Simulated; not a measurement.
# AlGa3N4: lattice vibrations and screening, part 2 of 4

Aim: for AlGa3N4, find the equilibrium cell, relax to small forces and stress and get the zone-centre modes.

DFT PBEsol, scalar-relativistic, plane waves, PAW. Earlier steps stand in the parts before.

### Step 4. Relaxing cell and atoms

The input, input.yaml:

```yaml
crystal:
  lattice:
    - [-3.1651629139, 0.0, 0.0]
    - [0.0, 0.0016793573, -5.1414535936]
    - [0.0, -5.4777506931, 0.0017905087]
  atoms:
    - { symbol: Al, position: [0.5, 0.0022326653, 0.1673587624] }
    - { symbol: Ga, position: [0.0, 0.0013263659, 0.6662087988] }
    - { symbol: Ga, position: [1.0, 0.5006569873, 0.3315066701] }
    - { symbol: Ga, position: [0.5, 0.50072752, 0.8349708561] }
    - { symbol: "N", position: [0.5, 0.6327987063, 0.167294383] }
    - { symbol: "N", position: [0.0, 0.6219130393, 0.6662171442] }
    - { symbol: "N", position: [1.0, 0.1191749148, 0.3263907661] }
    - { symbol: "N", position: [0.5, 0.121169801, 0.8400526193] }
basis:
  ecutwfc: 420
kpoints:
  mp_grid: { grid: [8, 6, 6] }
hamiltonian:
  xc: pbesol
scf:
  occupations: { method: gaussian, width: 0.02 }
output:
  forces: true
  stress: true
  eigenvalues: true
relax:
  adjacent_minimum: "off"
  f_tol: 0.005
  max_steps: 80
  cell: { stress_tol: 0.05 }
```

Run with:

```bash
$ dft run input.yaml --threads 2 --pin off --max-ram 5120MiB --backend cpu --events-out ev --progress --plain --runs-dir out
```

The log of the run:

```text
Warning: RAYON_NUM_THREADS=2 ignored (pool sized by the plan → 2); use --threads N
Engine: dft, x86_64-unknown-linux-gnu
Pseudopotentials: kind: paw
Pseudopotential: Al, paw, valence charge 3, recommended cutoff 420 eV (normal), Al.paw
Pseudopotential: Ga, paw, valence charge 13, recommended cutoff 420 eV (normal), Ga.paw
Pseudopotential: N, paw, valence charge 5, recommended cutoff 420 eV (normal), N.paw
Functional definition: PBEsol
  exchange = pbesol_x
  correlation = pbesol_c
Crystal: 8 atoms, lattice volume = 89.142 Å³
Basis set: ecut = 420 eV, 1745 PW (Γ), exchange–correlation on 48×72×80 points (8 copies of the dense FFT grid, shifted against one another)
Bands: 39, of which v1, the nominal top of the filled ones, is band 31 counted from 1 (30 counted from 0)
Symmetry: 2 space group operations
Space group: Pm (ITA 6), of the structure as read, at distance tolerance 4.5e-5 Å
k-points: 100 of 288 (time reversal used)
Non-local potential: Al, projectors of the file, l = 0: 2, l = 1: 2, l = 2: 1
Non-local potential: Ga, projectors of the file, l = 0: 2, l = 1: 2, l = 2: 3, l = 3: 1
Non-local potential: N, projectors of the file, l = 0: 2, l = 1: 2, l = 2: 1
PAW form: soft (Blöchl's): semilocal exchange-correlation on the pseudo side does not see the compensation charge
PAW frozen core: Al, regenerated for the run's functional, and the local potential with it (the file was generated under x = pbe(κ = 0.804, μ = 0.2195149727645171), c = pbe(β = 0.06672455060314922))
PAW frozen core: Ga, regenerated for the run's functional, and the local potential with it (the file was generated under x = pbe(κ = 0.804, μ = 0.2195149727645171), c = pbe(β = 0.06672455060314922))
PAW frozen core: N, regenerated for the run's functional, and the local potential with it (the file was generated under x = pbe(κ = 0.804, μ = 0.2195149727645171), c = pbe(β = 0.06672455060314922))
PAW one-centre angular grid: Al, 110 points (default); XC on 64 Gauss nodes
PAW one-centre angular grid: Ga, 590 points (default); XC on 64 Gauss nodes
PAW one-centre angular grid: N, 110 points (default); XC on 64 Gauss nodes
Initial density: superposition of atomic densities (neutral atoms: chi_scale 0, normalization atom), corrected by the library's trained network
Initial wavefunctions: pseudopotential atomic-orbital guess
Functional: x = pbesol(κ = 0.804, μ = 0.12345679012345678), c = pbesol(β = 0.046)
SCF iter   1: F=—  HF=-13274.507061 eV  |F-HF|=—  |Δ(HF+E_count)|=         —  Δρ=1.22e-2  dr2=1.33e-1  ethr=1.77e-3  ⟨swp⟩=6.3  Hψ=15736  notcnv=0
preconditioner: auto → Resta (q_TF=auto, 2.568 Å⁻¹)  ε∞=4.7  [insulator: Δε(μ)=2.280 eV  Ē_g=16.113 eV  σ=0.020 eV  W_gap=1.00  n_scr=22 (ndim 8)  ℏωp=31.0 eV  f_vac=0.000  D(μ)=0.00/eV (n_scr^D=0)  ε∞_Penn≈4.7]
SCF iter   2: F=—  HF=-13274.469130 eV  |F-HF|=—  |Δ(HF+E_count)|=   3.79e-2  Δρ=1.89e-3  dr2=3.42e-3  ethr=2.14e-4  ⟨swp⟩=2.0  Hψ=6055  notcnv=0  defer=307
SCF iter   3: F=—  HF=-13274.468586 eV  |F-HF|=—  |Δ(HF+E_count)|=   5.44e-4  Δρ=9.12e-4  dr2=7.55e-4  ethr=5.52e-6  ⟨swp⟩=2.7  Hψ=6230  notcnv=0  defer=307
SCF iter   4: F=—  HF=-13274.468519 eV  |F-HF|=—  |Δ(HF+E_count)|=   6.71e-5  Δρ=2.50e-4  dr2=5.19e-5  ethr=1.22e-6  ⟨swp⟩=3.0  Hψ=7112  notcnv=0  defer=307
SCF iter   5: F=—  HF=-13274.468504 eV  |F-HF|=—  |Δ(HF+E_count)|=   1.50e-5  Δρ=1.15e-4  dr2=9.62e-6  ethr=8.37e-8  ⟨swp⟩=2.0  Hψ=6672  notcnv=0  defer=307
SCF iter   6: F=—  HF=-13274.468506 eV  |F-HF|=—  |Δ(HF+E_count)|=   2.08e-6  Δρ=3.82e-5  dr2=1.50e-6  ethr=1.55e-8  ⟨swp⟩=2.1  Hψ=6531  notcnv=0  defer=307
SCF iter   7: F=-13274.468505 eV  HF=-13274.468505 eV  |F-HF|=2.32e-9  |Δ(HF+E_count)|=   2.67e-7  Δρ=1.00e-5  dr2=8.36e-8  ethr=1.61e-10  ⟨swp⟩=8.0  Hψ=18820  notcnv=0
SCF 1 converged in 7 iterations: F = -13274.468505 eV  dr2 = 8.36e-8
relax step   1: F+E_penalty+E_count = -13274.46850547 eV  Δ(F+E_penalty+E_count) = +0.000e0 eV  max|allowed force component| = 6.532e-3 eV/Å  Δτ_max = 0.0000 Å  P = +0.041 GPa  Ω = 89.142 Å³  (7 SCF iters, dr2 threshold 1.00e-7 eV, accepted)
Crystal: 8 atoms, lattice volume = 89.154 Å³
Basis set: ecut = 420 eV, 1749 PW (Γ), exchange–correlation on 48×72×80 points (8 copies of the dense FFT grid, shifted against one another)
Initial density: handed on by an earlier stage of this run
Initial wavefunctions: those handed on with the density
iter 1 solved again at ethr=3.81e-9 eV; its pass at ethr=3.10e-3 eV (dr2=2.36e-6 eV) is discarded
SCF iter   1: F=—  HF=-13274.468455 eV  |F-HF|=—  |Δ(HF+E_count)|=         —  Δρ=6.75e-5  dr2=2.47e-6  ethr=3.81e-9  ⟨swp⟩=2.1  Hψ=16702  notcnv=0
preconditioner: auto → Resta (q_TF=auto, 2.568 Å⁻¹)  ε∞=4.7  [insulator: Δε(μ)=2.360 eV  Ē_g=16.135 eV  σ=0.020 eV  W_gap=1.00  n_scr=22 (ndim 8)  ℏωp=31.0 eV  f_vac=0.000  D(μ)=0.00/eV (n_scr^D=0)  ε∞_Penn≈4.7]
SCF iter   2: F=—  HF=-13274.468476 eV  |F-HF|=—  |Δ(HF+E_count)|=   2.16e-5  Δρ=3.03e-5  dr2=4.40e-7  ethr=3.81e-9  ⟨swp⟩=2.0  Hψ=5146  notcnv=0
SCF iter   3: F=—  HF=-13274.468476 eV  |F-HF|=—  |Δ(HF+E_count)|=   8.79e-8  Δρ=8.59e-6  dr2=6.66e-8  ethr=7.09e-10  ⟨swp⟩=2.3  Hψ=7005  notcnv=0
SCF iter   4: F=—  HF=-13274.468476 eV  |F-HF|=—  |Δ(HF+E_count)|=   6.16e-9  Δρ=2.77e-6  dr2=8.91e-9  ethr=1.07e-10  ⟨swp⟩=2.0  Hψ=6599  notcnv=0
SCF iter   5: F=-13274.468476 eV  HF=-13274.468476 eV  |F-HF|=1.07e-9  |Δ(HF+E_count)|=   1.85e-9  Δρ=1.30e-6  dr2=1.44e-9  ethr=1.39e-11  ⟨swp⟩=4.0  Hψ=13483  notcnv=0
SCF 2 converged in 5 iterations: F = -13274.468476 eV  dr2 = 1.44e-9
relax step   2: F+E_penalty+E_count = -13274.46847617 eV  Δ(F+E_penalty+E_count) = +2.931e-5 eV  max|allowed force component| = 3.121e-3 eV/Å  Δτ_max = 0.0004 Å  P = +0.016 GPa  Ω = 89.154 Å³  energy of the carried Pulay correction = -3.649e-5 eV  (5 SCF iters, dr2 threshold 8.63e-9 eV, accepted)
Initial wavefunctions: pseudopotential atomic-orbital guess (no wavefunctions were taken with the density)
iter 1 solved again at ethr=3.62e-8 eV; its pass at ethr=3.10e-3 eV (dr2=2.24e-5 eV) is discarded
SCF iter   1: F=—  HF=-13274.468479 eV  |F-HF|=—  |Δ(HF+E_count)|=         —  Δρ=4.49e-5  dr2=4.72e-8  ethr=3.62e-8  ⟨swp⟩=3.0  Hψ=26930  notcnv=0
SCF iter   2: F=—  HF=-13274.468506 eV  |F-HF|=—  |Δ(HF+E_count)|=   2.73e-5  Δρ=2.27e-5  dr2=1.17e-8  ethr=7.62e-11  ⟨swp⟩=2.2  Hψ=7054  notcnv=0
SCF iter   3: F=—  HF=-13274.468508 eV  |F-HF|=—  |Δ(HF+E_count)|=   1.36e-6  Δρ=6.51e-6  dr2=1.33e-9  ethr=1.88e-11  ⟨swp⟩=1.4  Hψ=3962  notcnv=0
SCF iter   4: F=—  HF=-13274.468508 eV  |F-HF|=—  |Δ(HF+E_count)|=   1.21e-7  Δρ=4.94e-7  dr2=1.72e-10  ethr=2.15e-12  ⟨swp⟩=2.3  Hψ=6631  notcnv=0
SCF iter   5: F=-13274.468508 eV  HF=-13274.468508 eV  |F-HF|=7.28e-12  |Δ(HF+E_count)|=  8.00e-11  Δρ=1.38e-7  dr2=1.95e-11  ethr=1.00e-12  ⟨swp⟩=4.2  Hψ=13717  notcnv=0
SCF 3 converged in 5 iterations: F = -13274.468508 eV  dr2 = 1.95e-11
relax step   3: F+E_penalty+E_count = -13274.46850783 eV  Δ(F+E_penalty+E_count) = -3.166e-5 eV  max|allowed force component| = 3.115e-3 eV/Å  Δτ_max = 0.0000 Å  P = +0.017 GPa  Ω = 89.154 Å³  stress off target by 2.03e-2 GPa  SCF on the basis re-selected at this cell (its energy is not comparable with the rows above)  (5 SCF iters)
basis re-selected at this cell: Δ(F+E_penalty+E_count) = -3.166e-5 eV, ΔP = +0.001 GPa vs the last step (what re-selecting the basis moved, of the pressure what is left beyond the Pulay correction that the steps carried, after the strain that the cell walked since its last selection, with what the two solves' SCF thresholds leave and, on support functions, any second-order correction that the steps lacked; it is no measure of the basis error at this ecutwfc). This SCF's stress stands 2.03e-2 GPa from its target on what of the cell is left free (relax.cell.stress_tol is 5.00e-2 GPa) and its largest allowed force component is 3.12e-3 eV/Å (relax.f_tol is 5.00e-3 eV/Å): within both
SCF converged after 5 iterations
Free energy (F): -13274.468508 eV
Harris-Foulkes:  -13274.468508 eV  (|F-HF|=7.28e-12)
Internal energy: -13274.468508 eV  (E = F + TS)
E sigma→0 (E₀):  -13274.468508 eV
Fermi energy:    10.200755 eV
--- Per-component energies (eV) ---
  E_band       = -18.289248
  E_kinetic    = 898.937356
  E_local      = -6609.458554  (includes V_loc(G=0)·N_el)
  E_nonlocal   = 1482.337413
  E_hartree    = 3027.009941
  E_xc         = -483.770646
  E_vxc        = -509.085528  (∫ρ·V_xc dr)
  E_paw        = -6805.903746  (= ΣΔE_a)
  E_vpaw       = -1335.039925  (= ΣTr[D̂ρ^β])
  E_aug_tail   = 0.000151  (compensation charges beyond the density's cutoff)
  E_ewald      = -4786.340890
  E_core_change = 2.720468  (= ΣΔE_core)
  E_smearing   = -0.000000  (= −TS)
  E_closure    = -0.000000  (closes the sum)
  Σ components = -13274.468508   (vs F -13274.468508, Δ=0.00e0)
--- Forces (eV/Å), atoms counted from 1 ---
  atom   1  Al    -0.00000000    -0.00088356    -0.00069965
  atom   2  Ga    -0.00000000     0.00130912     0.00074392
  atom   3  Ga    -0.00000000     0.00004991     0.00139179
  atom   4  Ga    -0.00000000     0.00142420     0.00311607
  atom   5  N     -0.00000000    -0.00097982    -0.00075352
  atom   6  N     -0.00000000    -0.00005798    -0.00084484
  atom   7  N      0.00000000    -0.00027116    -0.00068534
  atom   8  N      0.00000000    -0.00059013    -0.00226194
  max |Σ_I F_I| component: 6.50e-6 eV/Å
--- Stress (GPa, compression-positive) ---
        0.015447       0.000000       0.000000
        0.000000       0.020038       0.001106
        0.000000       0.001080       0.015561
  P = ⅓ Tr σ = 0.0170 GPa (0.170 kbar)
--- Band table (eV; the first three rows and the last of 100) ---
  k-point 0: bands = ["-6.7960", "-5.8728", "-5.6684", "-5.4072", "-4.2883", "-4.2869", "-4.2741", "-4.2270", "-4.1849", "-4.1351", "-4.1293", "-4.0888", "-4.0341", "-3.9856", "-3.9805", "-3.9292", "-3.0809", "-2.9484", "-2.3973", "2.0872", "2.7471", "4.0042", "4.9617", "6.3950", "6.8413", "7.8968", "7.9852", "8.1641", "8.9365", "8.9922", "9.0207", "11.3808", "13.6373", "14.1900", "14.7333", "15.4156", "18.0349", "18.5766", "19.0565"]
  k-point 1: bands = ["-6.7231", "-5.8954", "-5.6746", "-5.4176", "-4.2869", "-4.2800", "-4.2589", "-4.2226", "-4.1810", "-4.1364", "-4.1336", "-4.0891", "-4.0376", "-3.9962", "-3.9860", "-3.9335", "-3.3542", "-2.8891", "-2.3259", "2.1952", "2.9730", "4.1868", "4.7430", "6.4820", "7.1858", "7.5064", "7.8113", "8.1717", "8.4143", "8.8919", "8.9657", "11.9021", "14.0064", "14.2691", "14.8675", "15.4854", "17.8705", "18.3497", "18.7694"]
  k-point 2: bands = ["-6.5246", "-6.0064", "-5.6770", "-5.4381", "-4.2818", "-4.2653", "-4.2128", "-4.2050", "-4.1761", "-4.1430", "-4.1356", "-4.0891", "-4.0473", "-4.0188", "-3.9995", "-3.9391", "-3.7527", "-2.7780", "-2.3471", "2.4987", "3.3818", "4.1695", "5.1822", "6.4060", "6.7257", "7.3628", "7.5117", "7.8085", "8.2877", "8.7057", "8.8147", "12.8209", "14.1635", "14.7802", "15.1992", "15.8783", "17.2558", "17.8749", "18.1885"]
  k-point 99: bands = ["-5.8245", "-5.6551", "-5.5690", "-5.1906", "-4.2699", "-4.2410", "-4.1641", "-4.1602", "-4.1234", "-4.1140", "-4.0743", "-4.0347", "-4.0211", "-3.9508", "-3.9399", "-3.1918", "-2.7440", "-2.6540", "-2.5471", "2.3061", "2.4310", "2.4745", "3.2013", "6.9487", "7.0590", "7.1635", "7.1793", "7.2528", "7.2837", "7.3609", "7.3790", "13.3376", "13.4183", "13.4882", "13.8893", "16.2151", "16.8554", "17.0425", "17.9808"]
--- Relaxed structure (2 steps of the walk, 2 accepted, 1 SCFs on fresh bases) ---
  F+E_penalty+E_count = -13274.46850783 eV   max|allowed force component| = 3.115e-3 eV/Å   (the final SCF, on the basis selected at the relaxed cell)
  cell:  # Å, volume = 89.1535 Å³
    - [-3.1649371995873254, -6.582611869251394e-21, -4.751851465897334e-20]
    - [-7.71850265039266e-20, 0.0016576760088975494, -5.142170615562748]
    - [-1.1365236290781543e-20, -5.478061905272205, 0.001767557309389086]
  atoms:
    - { symbol: Al, position: [0.49999999999999994, 0.0021839725338419504, 0.16735984148721325] }
    - { symbol: Ga, position: [1.131536547566425e-20, 0.0013731711993934753, 0.6661938583630227] }
    - { symbol: Ga, position: [0.9999999999999999, 0.5006123380830765, 0.3315461000605661] }
    - { symbol: Ga, position: [0.49999999999999994, 0.5007002362426705, 0.8349406036074208] }
    - { symbol: N, position: [0.49999999999999994, 0.6327673163199758, 0.16728225020183557] }
    - { symbol: N, position: [1.5610530379657268e-20, 0.621992822453131, 0.6662108098746256] }
    - { symbol: N, position: [0.9999999999999999, 0.11917440927613149, 0.3263763375641803] }
    - { symbol: N, position: [0.49999999999999994, 0.12119573379177938, 0.8400901988411352] }
```

Wall time 28 s (2 threads of Intel Xeon 6975P-C (Granite Rapids), shared host); peak memory 0.6 GiB.

The steps of the relaxation:

| step | E - E(step 1) (eV/cell) | largest force component (eV/Å) | pressure (GPa) | volume (Å³) |
| --- | --- | --- | --- | --- |
| 1 | 0.0000 | 0.0065 | 0.04 | 89.14 |
| 2 | 0.0000 | 0.0031 | 0.02 | 89.15 |
| 3 | 0.0000 | 0.0031 | 0.02 | 89.15 |

Step 1 is the start. Step 3 repeats the geometry before it on a plane-wave basis chosen anew for that cell, so its energy need not be comparable with the rows above.

|  | before | after | change |
| --- | --- | --- | --- |
| a (Å) | 3.165 | 3.165 | 0.0 % |
| b (Å) | 5.141 | 5.142 | 0.0 % |
| c (Å) | 5.478 | 5.478 | 0.0 % |
| volume (Å³/atom) | 11.14 | 11.14 | 0.0 % |
| shortest distance (Å) | 1.895 | 1.895 | 0.0 % |
| space group (0.01 Å) | Pm | Pm | same |

Forces and stress were held to the start's 2 operations: a distortion of lower symmetry was not tested.

[end of part 2 of 4]
